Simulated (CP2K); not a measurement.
**C2H4BN (SMILES C#CBN), step by step**

Wanted: a geometry optimisation (GFN1-xTB), then the harmonic vibrations of C2H4BN. 

The results are computed with CP2K 2026.2.

2 further runs of the same task are left out: 1 that didn't finish, 1 set aside as unsound or not needed.

## Step 1: The system as given

The species is C2H4BN (8 atoms), meant as a singlet with charge 0. As SMILES, `C#CBN`. The shape is that of a GFN2-xTB optimisation. The run starts from this shape.

Bond lengths: C1–C2 1.203 Å, C2–B3 1.520 Å, B3–N4 1.384 Å, C1–H5 1.053 Å, B3–H6 1.174 Å, N4–H7 1.006 Å, N4–H8 1.007 Å. Angles: C1–C2–B3 179.1°, C2–B3–N4 119.3°, C2–C1–H5 179.6°, C2–B3–H6 121.0°, N4–B3–H6 119.8°, B3–N4–H7 123.7°, B3–N4–H8 123.3°, H7–N4–H8 113.0°.

## Step 2: A structure relaxation at GFN1-xTB (run 1)

Contents of calc.inp:

```
&GLOBAL
 PROJECT calc
 RUN_TYPE GEO_OPT
 PRINT_LEVEL LOW
&END GLOBAL
&FORCE_EVAL
 METHOD QUICKSTEP
 &DFT
  &QS
   METHOD XTB
   EPS_DEFAULT 1.0E-10
   &XTB
    GFN_TYPE TBLITE
    &TBLITE
     METHOD GFN1
    &END TBLITE
    CHECK_ATOMIC_CHARGES F
   &END XTB
  &END QS
  &POISSON
   PERIODIC NONE
   POISSON_SOLVER ANALYTIC
  &END POISSON
  &SCF
   SCF_GUESS ATOMIC
   EPS_SCF 1.0E-07
   MAX_SCF 150
   ADDED_MOS 4
   &DIAGONALIZATION
    ALGORITHM STANDARD
   &END DIAGONALIZATION
   &MIXING
    METHOD DIRECT_P_MIXING
    ALPHA 0.4
   &END MIXING
   &SMEAR ON
    METHOD FERMI_DIRAC
    ELECTRONIC_TEMPERATURE [K] 300
   &END SMEAR
  &END SCF
  ! extra output
  &PRINT
   &MOMENTS
    PERIODIC F
    REFERENCE COM
    MAX_MOMENT 1
   &END MOMENTS
   &MULLIKEN OFF
   &END MULLIKEN
   &HIRSHFELD OFF
   &END HIRSHFELD
  &END PRINT
 &END DFT
 &SUBSYS
  ! vacuum box
  &CELL
   ABC 11.6 15 13.2
   PERIODIC NONE
  &END CELL
  &COORD
   UNIT bohr
   C     -0.7180581     3.6124949    -1.7878888
   C     -0.1179378     1.8546906    -0.4763811
   B      0.6697189    -0.3404153     1.2003351
   N      0.0390228    -2.7784832     0.4962799
   H     -1.2463122     5.1570248    -2.9251449
   H      1.8041593     0.0054613     3.0749623
   H      0.4967523    -4.3212367     1.5078125
   H     -0.9273642    -3.1895364    -1.0899373
  &END COORD
  &TOPOLOGY
   &CENTER_COORDINATES
   &END CENTER_COORDINATES
  &END TOPOLOGY
 &END SUBSYS
&END FORCE_EVAL
&MOTION
 &GEO_OPT
  OPTIMIZER BFGS
  MAX_ITER 100
  MAX_FORCE 1.0E-04
  RMS_FORCE 6.7E-05
 &END GEO_OPT
 ! extra output
 &PRINT
  &TRAJECTORY
   &EACH
    GEO_OPT 1
   &END EACH
  &END TRAJECTORY
  &FORCES ON
   &EACH
    GEO_OPT 1
   &END EACH
  &END FORCES
  &RESTART OFF
  &END RESTART
  &RESTART_HISTORY OFF
  &END RESTART_HISTORY
 &END PRINT
&END MOTION
```

Command:

```sh
$ OMP_NUM_THREADS=1 cp2k.psmp calc.inp > calc.out
```

The program printed:

```text
CP2K| version string:                                       CP2K version 2026.2
[...]
 GLOBAL| Method name                                                        CP2K
[...]
 GLOBAL| Run type                                                        GEO_OPT
[...]
                             - Atoms:                                          8
[...]
                             - Spherical basis functions:                     24
[...]
 Number of electrons:                                                         20
[...]
  *** SCF run converged in    12 steps ***
[...]
 ENERGY| Total FORCE_EVAL ( QS ) energy [hartree]            -10.951437277745649
[...]
 OPT| Step number                                                              0
[...]
 OPT| Total energy [hartree]                                      -10.9514372777
[...]
 OPT| Step number                                                              6
[...]
 OPT| Total energy [hartree]                                      -10.9516414382
[...]
 OPT| Step number                                                              7
[...]
 OPT| Total energy [hartree]                                      -10.9516417158
[...]
 ***                    GEOMETRY OPTIMIZATION COMPLETED                      ***
[...]
  *** SCF run converged in     1 steps ***
[...]
  Fermi energy:                                                -0.28538498538417
[...]
 TB_DIPOLE| Moment [Debye]         -0.26867841      -1.59302592      -0.21274467
 TB_DIPOLE| Derivative [a.u.]       0.00000000       0.00000000       0.00000000
 ENERGY| Total FORCE_EVAL ( QS ) energy [hartree]            -10.951641715828899
[...]
```

It took 1.6 s on 1 thread of AMD EPYC 7R43 (Zen 3), shared host; peak memory 0.19 GiB.

The path in brief:

| step | energy from the first frame kept (eV) | largest force (eV/Å) |
| --- | --- | --- |
| 1 | 0.0000 | 0.1682 |
| 2 | -0.0006 | 0.0309 |
| 3 | -0.0006 | 0.0074 |
| 4 | -0.0006 | 0.0080 |
| 5 | -0.0006 | 0.0115 |
| 6 | -0.0006 | 0.0087 |
| 7 | -0.0006 | 0.0047 |
| 8 | -0.0006 | 0.0047 |

After the run. Bond lengths: C1–C2 1.205 Å, C2–B3 1.519 Å, B3–N4 1.392 Å, C1–H5 1.059 Å, B3–H6 1.186 Å, N4–H7 1.003 Å, N4–H8 1.004 Å. Angles: C1–C2–B3 178.7°, C2–B3–N4 119.3°, C2–C1–H5 179.8°, C2–B3–H6 121.1°, N4–B3–H6 119.6°, B3–N4–H7 122.7°, B3–N4–H8 123.1°, H7–N4–H8 114.2°.

## Step 3: Vibrational wavenumbers at GFN1-xTB (run 2)

Contents of calc.py:

```python
import numpy as np
from ase import Atoms
from ase.calculators.cp2k import CP2K
from ase.vibrations import Vibrations
from ase.thermochemistry import IdealGasThermo

atoms = Atoms(['C', 'C', 'B', 'N', 'H', 'H', 'H', 'H'],
              positions=[(5.272418, 9.195430, 5.616236),
                         (5.590632, 8.258048, 6.303936),
                         (6.005945, 7.098129, 7.191654),
                         (5.670172, 5.799666, 6.818575),
                         (4.990975, 10.017047, 5.009414),
                         (6.610619, 7.280844, 8.195826),
                         (5.918728, 4.996838, 7.365953),
                         (5.159704, 5.584880, 5.981311)])
atoms.set_cell([11.6, 15.0, 13.2])
atoms.center()
template = """
&FORCE_EVAL
  METHOD QUICKSTEP
  &DFT
    &QS
      METHOD XTB
      EPS_DEFAULT 1.0E-10
      &XTB
        GFN_TYPE TBLITE
        &TBLITE
          METHOD GFN1
        &END TBLITE
        CHECK_ATOMIC_CHARGES F
      &END XTB
    &END QS
    # isolated system
    &POISSON
      PERIODIC NONE
      POISSON_SOLVER ANALYTIC
    &END POISSON
    # SCF settings
    &SCF
      SCF_GUESS ATOMIC
      EPS_SCF 1.0E-08
      MAX_SCF 150
      ADDED_MOS 4
      &DIAGONALIZATION
        ALGORITHM STANDARD
      &END DIAGONALIZATION
      &MIXING
        METHOD DIRECT_P_MIXING
        ALPHA 0.4
      &END MIXING
      &SMEAR ON
        METHOD FERMI_DIRAC
        ELECTRONIC_TEMPERATURE [K] 300
      &END SMEAR
    &END SCF
    &PRINT
      &MOMENTS
        PERIODIC F
        REFERENCE COM
        MAX_MOMENT 1
      &END MOMENTS
      &MULLIKEN OFF
      &END MULLIKEN
      &HIRSHFELD OFF
      &END HIRSHFELD
    &END PRINT
  &END DFT
  &SUBSYS
  &END SUBSYS
&END FORCE_EVAL
"""
calc = CP2K(command="cp2k.psmp -s", label="gas", inp=template, basis_set=None, basis_set_file=None, potential_file=None, pseudo_potential=None, xc=None, cutoff=None, max_scf=None, charge=None, uks=False,
            force_eval_method=None, print_level="LOW", poisson_solver=None, stress_tensor=False)
atoms.calc = calc
energy = atoms.get_potential_energy()
print(f"energy {energy:.6f} eV")
vib = Vibrations(atoms, delta=0.02)
vib.run()
vib.summary()
modes = vib.get_energies()[-18:]
thermo = IdealGasThermo(vib_energies=modes, potentialenergy=energy, atoms=atoms, geometry="nonlinear", symmetrynumber=1, spin=0, ignore_imag_modes=True)
thermo.get_gibbs_energy(temperature=500, pressure=101325.0)
```

Command:

```sh
$ OMP_NUM_THREADS=1 python calc.py
```

The program printed:

```text
energy -298.009327 eV
---------------------
  #    meV     cm^-1
---------------------
  0    3.6i     29.0i
  1    2.3i     18.2i
  2    0.8i      6.1i
  3    0.0       0.1
  4    0.0       0.2
  5    0.0       0.4
  6   20.8     167.8
  7   29.5     237.6
  8   56.1     452.5
  9   70.0     564.4
 10   71.8     578.9
 11   83.0     669.1
 12   86.9     700.7
 13   98.8     796.5
 14  101.1     815.1
 15  115.8     934.2
 16  138.6    1117.7
 17  165.2    1332.7
 18  190.6    1537.1
 19  275.9    2225.6
 20  317.5    2560.6
 21  415.8    3353.4
 22  438.7    3538.6
 23  449.0    3621.1
---------------------
Zero-point energy: 1.562 eV
Enthalpy components at T = 500.00 K:
===============================
Enthalpy components at T = 500.00 K:
===============================
E_pot               -298.009 eV
E_ZPE                  1.562 eV
Cv_trans (0->T)        0.065 eV
Cv_rot (0->T)          0.065 eV
Cv_vib (0->T)          0.189 eV
-------------------------------
U                   -296.129 eV
===============================
(C_v -> C_p)           0.043 eV
-------------------------------
H                   -296.086 eV
===============================

Entropy components at T = 500.00 K and P = 101325.0 Pa:
=================================================
{"":15s}{"S":13s}     {"T*S:13s}
S_trans (1 bar)    0.0017525 eV/K        0.876 eV
S_rot              0.0010886 eV/K        0.544 eV
S_elec             0.0000000 eV/K        0.000 eV
S_vib              0.0006413 eV/K        0.321 eV
S (1 bar -> P)    -0.0000011 eV/K       -0.001 eV
-------------------------------------------------
S                  0.0034813 eV/K        1.741 eV
=================================================

Free energy components at T = 500.00 K and P = 101325.0 Pa:
=======================
    H       -296.086 eV
 -T*S         -1.741 eV
-----------------------
    G       -297.827 eV
=======================
```

gas.out, cut to the lines that bear on the results:

```text
CP2K| version string:                                       CP2K version 2026.2
[...]
 GLOBAL| Method name                                                        CP2K
[...]
 GLOBAL| Run type                                                   ENERGY_FORCE
[...]
 *** WARNING in qs_kind_types.F:2330 :: Information provided in the input ***
[... 93 lines left out ...]
 TB_DIPOLE| Dipole type                                             non-periodic
[...]
  *** SCF run converged in    10 steps ***
[...]
  Fermi energy:                                                -0.28650893977266
[...]
 TB_DIPOLE| Moment [Debye]
```

It took 4.5 s on 1 thread of AMD EPYC 7R43 (Zen 3), shared host; peak memory 0.18 GiB.

## Step 4: What came out

```
                                                               quantity             value
                               run 1, GFN1-xTB: total energy at the end      -10.95164 Eh
             run 1, GFN1-xTB: dipole moment (from atomic charges alone)            1.63 D
                            run 2, GFN1-xTB: lowest harmonic wavenumber          168 cm⁻¹
                           run 2, GFN1-xTB: highest harmonic wavenumber         3621 cm⁻¹
                                     run 2, GFN1-xTB: zero-point energy      150.7 kJ/mol
run 2, GFN1-xTB: ideal-gas entropy at 500 K (symmetry number 1 as used)  80.3 cal/(mol K)
```

What this shows: The dipole (run 1, GFN1-xTB) comes from point charges on the atoms alone, without atomic dipoles, so it is partial. The optimisation (run 1, GFN1-xTB) took 7 steps and changed the energy by -0.006 eV. All 18 modes (run 2, GFN1-xTB) are real, so the shape is a minimum at this level.
